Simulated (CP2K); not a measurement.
# C3H3F2NO (SMILES NC1=C(F)C1(O)F): GFN1-xTB

Aim: the energy difference between two shapes of C3H3F2NO at GFN1-xTB, from 2 runs. 

The calculation is run with CP2K 2026.2.

3 further runs of the same task are left out: 2 that didn't finish, 1 set aside as unsound or not needed.

### Step 1. The system as given

The species is C3H3F2NO (10 atoms), meant as a singlet with charge 0. As SMILES, `NC1=C(F)C1(O)F`. Geometry: a rough force-field guess. This is one conformer, not always the lowest.

Bond lengths: N1–C2 1.346 Å, C2–C3 1.350 Å, C3–F4 1.243 Å, C2–C5 1.471 Å, C3–C5 1.452 Å, C5–O6 1.456 Å, C5–F7 1.411 Å, N1–H8 1.016 Å, N1–H9 1.014 Å, O6–H10 0.988 Å. Some angles: N1–C2–C3 128.2°, N1–C2–C5 129.2°, C3–C2–C5 61.8°, C2–C3–F4 121.2°, C2–C3–C5 63.2°, F4–C3–C5 128.3°, C2–C5–C3 55.0°, C2–C5–O6 119.8°, C2–C5–F7 114.4°, C3–C5–O6 122.7°.

### Step 2. Energy and forces at GFN1-xTB

cp2k_ase.py reads:

```python
import numpy as np
from ase import Atoms
from ase.calculators.cp2k import CP2K

atoms = Atoms(['N', 'C', 'C', 'F', 'C', 'O', 'F', 'H', 'H', 'H'],
              positions=[(-0.407200, -0.106700, 1.406600),
                         (0.448000, -0.441000, 0.422800),
                         (0.177600, -1.067600, -0.742000),
                         (-0.976100, -1.435500, -1.022600),
                         (0.743100, 0.267000, -0.832500),
                         (-0.046200, 1.431000, -1.208100),
                         (2.117200, 0.368300, -1.135200),
                         (-1.345900, -0.409300, 1.161900),
                         (-0.179600, -0.449900, 2.333600),
                         (-0.447800, 1.792600, -0.381500)])
atoms.set_cell([13.5, 13.2, 13.5])
atoms.center()
template = """
&FORCE_EVAL
  METHOD QS
  &DFT
    CHARGE 0
    MULTIPLICITY 1
    &QS
      METHOD XTB
      EPS_DEFAULT 1.0E-10
      &XTB
        GFN_TYPE TBLITE
        &TBLITE
          METHOD GFN1
        &END TBLITE
        CHECK_ATOMIC_CHARGES F
      &END XTB
    &END QS
    &POISSON
      PERIODIC NONE
      POISSON_SOLVER ANALYTIC
    &END POISSON
    &SCF
      SCF_GUESS ATOMIC
      EPS_SCF 1.0E-06
      MAX_SCF 150
      ADDED_MOS 4
      &DIAGONALIZATION
        ALGORITHM STANDARD
      &END DIAGONALIZATION
      &MIXING
        METHOD DIRECT_P_MIXING
        ALPHA 0.4
      &END MIXING
    &END SCF
    &PRINT
      &MOMENTS
        PERIODIC F
        REFERENCE COM
        MAX_MOMENT 1
      &END MOMENTS
      &MO ON
        ENERGIES T
        OCCUPATION_NUMBERS T
        NDIGITS 6
        &EACH
          QS_SCF 0
        &END EACH
        ADD_LAST NUMERIC
      &END MO
      &HIRSHFELD OFF
      &END HIRSHFELD
    &END PRINT
  &END DFT
  &SUBSYS
  &END SUBSYS
&END FORCE_EVAL
"""
cp2k = CP2K(command="cp2k.psmp -s", label="molecule", inp=template, basis_set=None, basis_set_file=None, potential_file=None, pseudo_potential=None, xc=None, cutoff=None, max_scf=None, charge=None, uks=False,
            force_eval_method=None, print_level="LOW", poisson_solver=None, stress_tensor=False)
atoms.calc = cp2k
print("E / eV:", round(atoms.get_potential_energy(), 6))
forces = atoms.get_forces()
print(np.array2string(forces, precision=5, suppress_small=True))
print("largest force / (eV/A): %.4f" % np.linalg.norm(forces, axis=1).max())
```

On the command line:

```console
$ OMP_NUM_THREADS=1 python cp2k_ase.py
```

The program printed:

```text
E / eV: -707.189059
[[-1.20602  0.15221  1.94897]
 [ 1.61017  0.22117 -0.00373]
 [ 2.55319  1.43201  0.90018]
 [-4.39078 -2.49161 -2.36655]
 [ 0.98815  2.36381 -0.88855]
 [ 1.65334 -1.81092  1.22881]
 [-1.63106  0.33639 -0.1765 ]
 [-0.14562 -0.27902  0.17879]
 [ 0.17182  0.37667 -0.07143]
 [ 0.39681 -0.3007  -0.74999]]
largest force / (eV/A): 5.5756
```

molecule.out:

```text
CP2K| version string:                                       CP2K version 2026.2
 CP2K| Input file name                                              molecule.inp

[... 16 lines left out ...]
 *** WARNING in qs_kind_types.F:2330 :: Information provided in the input ***
[... 11 lines left out ...]
 *** WARNING in qs_kind_types.F:2330 :: Information provided in the input ***
[... 78 lines left out ...]
  Repulsive potential energy:                                   0.18478017443557
[... 4 lines left out ...]
  Electronic entropic energy:                                  -0.00000000000000
[... 5 lines left out ...]
 TB_DIPOLE| Dipole type                                             non-periodic
[... 3 lines left out ...]
 TB_DIPOLE| Derivative [a.u.]       0.00000000       0.00000000       0.00000000
[... 39 lines left out ...]
 -------------------------------------------------------------------------------
```

Run time: 1.3 s. Hardware: 1 thread of Arm Neoverse N1, shared host; peak memory 0.14 GiB.

### Step 3. The distorted shape at the same level

calc.py reads:

```python
import numpy as np
from ase import Atoms
from ase.calculators.cp2k import CP2K

atoms = Atoms(['N', 'C', 'C', 'F', 'C', 'O', 'F', 'H', 'H', 'H'],
              positions=[(-0.339322, -0.168900, 1.328219),
                         (0.419314, -0.421948, 0.408669),
                         (0.181764, -1.041706, -0.682289),
                         (-1.007843, -1.521251, -1.037802),
                         (0.731999, 0.328764, -0.779996),
                         (-0.026452, 1.504105, -1.211023),
                         (2.107312, 0.320826, -1.164037),
                         (-1.387817, -0.460749, 1.186517),
                         (-0.186856, -0.452491, 2.373810),
                         (-0.397835, 1.749765, -0.348944)])
atoms.set_cell([13.5, 13.3, 13.6])
atoms.center()
template = """
&FORCE_EVAL
    METHOD QS
    &DFT
        &QS
            METHOD XTB
            EPS_DEFAULT 1.0E-10
            &XTB
                GFN_TYPE TBLITE
                &TBLITE
                    METHOD GFN1
                &END TBLITE
                CHECK_ATOMIC_CHARGES F
            &END XTB
        &END QS
        ! no periodic images
        &POISSON
            PERIODIC NONE
            POISSON_SOLVER ANALYTIC
        &END POISSON
        &SCF
            SCF_GUESS ATOMIC
            EPS_SCF 1.0E-06
            MAX_SCF 150
            ADDED_MOS 4
            &DIAGONALIZATION
                ALGORITHM STANDARD
            &END DIAGONALIZATION
            &MIXING
                METHOD DIRECT_P_MIXING
                ALPHA 0.4
            &END MIXING
        &END SCF
        ! extra output
        &PRINT
            &MOMENTS
                PERIODIC F
                REFERENCE COM
                MAX_MOMENT 1
            &END MOMENTS
            &MO ON
                ENERGIES T
                OCCUPATION_NUMBERS T
                NDIGITS 6
                &EACH
                    QS_SCF 0
                &END EACH
                ADD_LAST NUMERIC
            &END MO
            &HIRSHFELD OFF
            &END HIRSHFELD
        &END PRINT
    &END DFT
    ! structure
    &SUBSYS
    &END SUBSYS
&END FORCE_EVAL
"""
cp2k = CP2K(command="cp2k.psmp -s", label="molecule", inp=template, basis_set=None, basis_set_file=None, potential_file=None, pseudo_potential=None, xc=None, cutoff=None, max_scf=None, charge=None, uks=False,
            force_eval_method=None, print_level="LOW", poisson_solver=None, stress_tensor=False)
atoms.calc = cp2k
e = atoms.get_potential_energy()
f = atoms.get_forces()
print(f"energy = {e:.6f} eV")
print("forces (eV/angstrom):")
for s, v in zip(atoms.get_chemical_symbols(), f):
    print(f"{s:2s} {v[0]:10.5f} {v[1]:10.5f} {v[2]:10.5f}")
```

On the command line:

```console
$ OMP_NUM_THREADS=1 python calc.py
```

The program printed:

```text
energy = -706.136486 eV
forces (eV/angstrom):
N    -8.40305    0.95156   11.31058
C     5.98970    0.08164   -1.28693
C    -1.39549   -1.28623   -5.07477
F    -0.29714   -0.90072   -0.90846
C     1.60319    1.22472   -3.11828
O     2.07229   -2.63566    1.58888
F    -1.71227    0.73558    0.16048
H     2.09854    0.15396    0.02337
H     0.33771    1.12587   -2.34417
H    -0.29349    0.54928   -0.35070
```

molecule.out:

```text
CP2K| version string:                                       CP2K version 2026.2
 CP2K| Input file name                                              molecule.inp

[... 16 lines left out ...]
 *** WARNING in qs_kind_types.F:2330 :: Information provided in the input ***
[... 11 lines left out ...]
 *** WARNING in qs_kind_types.F:2330 :: Information provided in the input ***
[... 78 lines left out ...]
  Repulsive potential energy:                                   0.21835787030088
[... 4 lines left out ...]
  Electronic entropic energy:                                  -0.00000000000000
[... 5 lines left out ...]
 TB_DIPOLE| Dipole type                                             non-periodic
[... 3 lines left out ...]
 TB_DIPOLE| Derivative [a.u.]       0.00000000       0.00000000       0.00000000
[... 39 lines left out ...]
 -------------------------------------------------------------------------------
```

Run time: 1.3 s. Hardware: 1 thread of Arm Neoverse N1, shared host; peak memory 0.14 GiB.

### Step 4. Summary of results

Level: GFN1-xTB.

| quantity | value |
| --- | --- |
| first shape: total energy | -25.98872 Eh |
| first shape: dipole moment (from atomic charges alone) | 3.90 D |
| first shape: HOMO energy | -11.46 eV |
| first shape: LUMO energy | -8.99 eV |
| first shape: HOMO–LUMO gap | 2.48 eV |
| distorted shape: total energy | -25.95004 Eh |
| distorted shape: dipole moment (from atomic charges alone) | 4.83 D |
| distorted shape: HOMO energy | -11.65 eV |
| distorted shape: LUMO energy | -8.62 eV |
| distorted shape: HOMO–LUMO gap | 3.03 eV |
| energy change with the atoms displaced | 1.053 eV |

What this shows: With the atoms displaced the energy rises by 1.05 eV (102 kJ/mol). The first shape isn't relaxed at this level, so the change isn't measured from a minimum. The dipole (first shape) comes from point charges on the atoms alone, without atomic dipoles, so it is partial. The dipole (distorted shape) comes from point charges on the atoms alone, without atomic dipoles, so it is partial.
